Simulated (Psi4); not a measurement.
# C3H10Si (trimethylsilane): M06-L/cc-pVDZ

Aim: the vertical ionisation energy of C3H10Si (trimethylsilane) at M06-L/cc-pVDZ, from 2 runs. 

Program for the calculation: Psi4 1.11.

2 further runs of the same task are left out: 1 that didn't finish, 1 set aside as unsound or not needed.

## Step 1: The system as given

The species is C3H10Si (14 atoms), meant as a singlet with charge 0. SMILES: `C[SiH](C)C`. Geometry: relaxed at PBE0-D4/def2-TZVP.

Bond lengths: C1–Si2 1.874 Å, Si2–C3 1.874 Å, Si2–C4 1.874 Å, C1–H5 1.093 Å, C1–H6 1.093 Å, C1–H7 1.094 Å, Si2–H8 1.494 Å, C3–H9 1.094 Å, C3–H10 1.093 Å, C3–H11 1.093 Å, C4–H12 1.093 Å, C4–H13 1.094 Å, C4–H14 1.093 Å. Some angles: C1–Si2–C3 110.3°, C1–Si2–C4 110.3°, C3–Si2–C4 110.3°, C1–Si2–H8 108.6°, C3–Si2–H8 108.6°, C4–Si2–H8 108.6°, Si2–C1–H5 111.2°, Si2–C1–H6 111.1°, Si2–C1–H7 110.9°, Si2–C3–H9 110.9°.

## Step 2: Energy and forces at M06-L/cc-pVDZ

job.dat

```
memory 1.6 GB

molecule {
  0 1
  C     -0.956800     1.082600    -1.038400
  Si    -0.338800    -0.014600     0.348900
  C      1.239400     0.684100     1.077800
  C     -0.051300    -1.756700    -0.277600
  H     -1.888100     0.697200    -1.460900
  H     -1.145900     2.098700    -0.683100
  H     -0.221600     1.141300    -1.845900
  H     -1.379500    -0.059300     1.420400
  H      2.029000     0.733500     0.322800
  H      1.601800     0.063500     1.901200
  H      1.081800     1.694100     1.464300
  H     -0.968800    -2.184000    -0.689800
  H      0.706900    -1.767300    -1.065700
  H      0.291900    -2.413100     0.526000
  units angstrom
  symmetry c1
  no_reorient
  no_com
}

set {
  basis                cc-pVDZ
  puream               true
  e_convergence        1e-09
  d_convergence        1e-08
  scf_type             pk
  dft_radial_points    99
  dft_spherical_points 590
}

E, wfn = gradient('m06-l', return_wfn=True)
oeprop(wfn, 'DIPOLE', 'WIBERG_LOWDIN_INDICES', 'LOWDIN_CHARGES')
print_variables()
```

The run is started by

```
$ psi4 job.dat job.out -n 1
```

job.out:

```text
[...]
  Running in c1 symmetry.
[...]
  Nuclear repulsion =  175.332631854346999
[...]
  Multiplicity = 1
[...]
  Nalpha       = 21
  Nbeta        = 21
[...]
    Number of basis functions: 110
[...]
   @RKS iter   1:  -409.24051364132424   -2.01390e-01   9.47719e-03 ADIIS/DIIS
[...]
   @RKS iter  12:  -409.83608693795350   -1.53477e-12   1.95187e-09 DIIS
[...]
  @RKS Final Energy:  -409.83608693795350
   => Energetics <=
    Nuclear Repulsion Energy =            175.3326318543469995
    One-Electron Energy =                -909.7217825015292192
    Two-Electron Energy =                 365.5636713765679247
    DFT Exchange-Correlation Energy =     -41.0106076673392437
    Empirical Dispersion Energy =           0.0000000000000000
    VV10 Nonlocal Energy =                  0.0000000000000000
    Total Energy =                       -409.8360869379534961
[...]
  -Total Gradient:
     Atom            X                  Y                   Z
    ------   -----------------  -----------------  -----------------
       1       -0.001024537081     0.001683985071    -0.002109273122
       2        0.001086157341     0.000017536776    -0.001088941144
       3        0.002396924165     0.001133806722     0.001148182132
       4        0.000341504014    -0.002710499120    -0.000916239964
       5        0.003721929660     0.001023028743     0.002139521323
       6        0.000924903429    -0.004224493486    -0.000768903326
       7       -0.002476296389    -0.000634131464     0.003482728293
       8        0.001478473178     0.000064682381    -0.001529552694
       9       -0.003508215896    -0.000449999545     0.002509653156
      10       -0.001985356801     0.002043196096    -0.003345757278
      11       -0.000047636065    -0.004074301312    -0.001730251164
      12        0.003334184986     0.002289702710     0.001820855024
[...]
 Multipole Moments:
 ------------------------------------------------------------------------------------
     Multipole            Electronic (a.u.)      Nuclear  (a.u.)        Total (a.u.)
 ------------------------------------------------------------------------------------
 L = 1.  Multiply by 2.5417464519 to convert [e a0] to [Debye]
 Dipole X            :          6.3020188           -6.1376415            0.1643773
 Dipole Y            :          0.2711035           -0.2641837            0.0069198
 Dipole Z            :         -6.4897573            6.3205670           -0.1691903
 Magnitude           :                                                    0.2359939
[...]
```

It took 73 s on 1 thread of Intel Xeon 6975P-C (Granite Rapids), shared host; peak memory 0.68 GiB.

## Step 3: The doublet cation at the same level

c3h10si_ase.py

```python
import numpy as np
from ase.calculators.psi4 import Psi4
from ase import Atoms

a = Atoms(['C', 'Si', 'C', 'C', 'H', 'H', 'H', 'H', 'H', 'H', 'H', 'H', 'H', 'H'], positions=[
    [-0.956800, 1.082600, -1.038400],
    [-0.338800, -0.014600, 0.348900],
    [1.239400, 0.684100, 1.077800],
    [-0.051300, -1.756700, -0.277600],
    [-1.888100, 0.697200, -1.460900],
    [-1.145900, 2.098700, -0.683100],
    [-0.221600, 1.141300, -1.845900],
    [-1.379500, -0.059300, 1.420400],
    [2.029000, 0.733500, 0.322800],
    [1.601800, 0.063500, 1.901200],
    [1.081800, 1.694100, 1.464300],
    [-0.968800, -2.184000, -0.689800],
    [0.706900, -1.767300, -1.065700],
    [0.291900, -2.413100, 0.526000],
])
calc = Psi4(atoms=a, method='m06-l', basis='cc-pVDZ', memory='1600MB', num_threads=1, charge=1, multiplicity=2, label='calc', reference='uks')
calc.psi4.set_options({'puream': True, 'e_convergence': 1e-09, 'd_convergence': 1e-08, 'scf_type': 'pk', 'dft_radial_points': 99, 'dft_spherical_points': 590, 'maxiter': 200})
a.calc = calc

forces = a.get_forces()
print(f'energy: {a.get_potential_energy():.6f} eV')
print('forces / eV A^-1')
print(np.round(forces, 5))
```

The run is started by

```
$ python c3h10si_ase.py
```

calc.dat:

```text
[...]
  Running in c1 symmetry.
[...]
  Nuclear repulsion =  175.332631854346999
[...]
  Multiplicity = 2
[...]
  Nalpha       = 21
  Nbeta        = 20
[...]
    Number of basis functions: 110
[...]
   @UKS iter   1:  -408.89034371246515    1.48780e-01   9.07611e-03 DIIS/ADIIS
[...]
   @UKS iter  30:  -409.46018737766974   -2.33058e-12   3.77175e-09 DIIS
[...]
   @S^2 Observed:                7.529899573E-01
[...]
  @UKS Final Energy:  -409.46018737766974
   => Energetics <=
    Nuclear Repulsion Energy =            175.3326318543469995
    One-Electron Energy =                -900.1248164724793241
    Two-Electron Energy =                 356.0017496922886835
    DFT Exchange-Correlation Energy =     -40.6697524518260991
    Empirical Dispersion Energy =           0.0000000000000000
    VV10 Nonlocal Energy =                  0.0000000000000000
    Total Energy =                       -409.4601873776697403
[...]
 Multipole Moments:
 ------------------------------------------------------------------------------------
     Multipole            Electronic (a.u.)      Nuclear  (a.u.)        Total (a.u.)
 ------------------------------------------------------------------------------------
 L = 1.  Multiply by 2.5417464519 to convert [e a0] to [Debye]
 Dipole X            :         -0.7560591            0.9301532            0.1740941
 Dipole Y            :         -0.0029832            0.0400075            0.0370243
 Dipole Z            :          0.8874245           -0.9578712           -0.0704467
 Magnitude           :                                                    0.1914218
[...]
  -Total Gradient:
     Atom            X                  Y                   Z
    ------   -----------------  -----------------  -----------------
       1       -0.000737386302    -0.025401009313     0.001581542885
       2        0.018091315537     0.006366016690     0.002085798223
       3       -0.030297162544    -0.006983543354     0.009877976942
       4       -0.014676393794     0.018121827730    -0.010089862227
       5        0.008543390213     0.009465211676    -0.007813883563
       6        0.002169955279    -0.004487919883     0.002429294546
       7       -0.010889546953     0.001718102839    -0.001905000010
       8        0.009896765439     0.004254196385     0.004115899490
       9       -0.004379403273    -0.001358882549     0.000158969686
      10        0.005443821317     0.013774006612    -0.001405880874
      11        0.012176701503    -0.007412574380     0.004248265504
      12        0.013363386503    -0.005574200932    -0.003752030025
[...]
```

The script printed:

```text
energy: -11141.979220 eV
forces / eV A^-1
[[ 0.03792  1.30617 -0.08133]
 [-0.93029 -0.32735 -0.10726]
 [ 1.55794  0.35911 -0.50795]
 [ 0.75469 -0.93186  0.51884]
 [-0.43932 -0.48672  0.40181]
 [-0.11158  0.23078 -0.12492]
 [ 0.55996 -0.08835  0.09796]
 [-0.50891 -0.21876 -0.21165]
 [ 0.2252   0.06988 -0.00817]
 [-0.27993 -0.70829  0.07229]
 [-0.62615  0.38117 -0.21845]
 [-0.68717  0.28664  0.19294]
 [ 0.39913  0.41028 -0.03517]
 [ 0.0512  -0.28097  0.01239]]
```

It took 4 min on 1 thread of Intel Xeon 6975P-C (Granite Rapids), shared host; peak memory 0.72 GiB.

## Step 4: Outcome

Level: M06-L/cc-pVDZ.

```
                                          quantity          value
                     singlet C3H10Si: total energy  -409.83609 Eh
                    singlet C3H10Si: dipole moment         0.60 D
                      singlet C3H10Si: HOMO energy       -7.34 eV
                      singlet C3H10Si: LUMO energy        1.91 eV
                    singlet C3H10Si: HOMO–LUMO gap        9.25 eV
         singlet C3H10Si: largest force on an atom     0.228 eV/Å
                      doublet cation: total energy  -409.46019 Eh
doublet cation: HOMO energy (highest over α and β)      -13.20 eV
 doublet cation: LUMO energy (lowest over α and β)      -13.09 eV
                              doublet cation: ⟨S²⟩          0.753
          doublet cation: largest force on an atom     1.678 eV/Å
vertical ionisation energy (to the doublet cation)      10.229 eV
```

**Reading.** The vertical ionisation energy comes to 10.23 eV (987 kJ/mol). The negative HOMO energy of the first species, 7.34 eV, lies 2.89 eV below that difference.
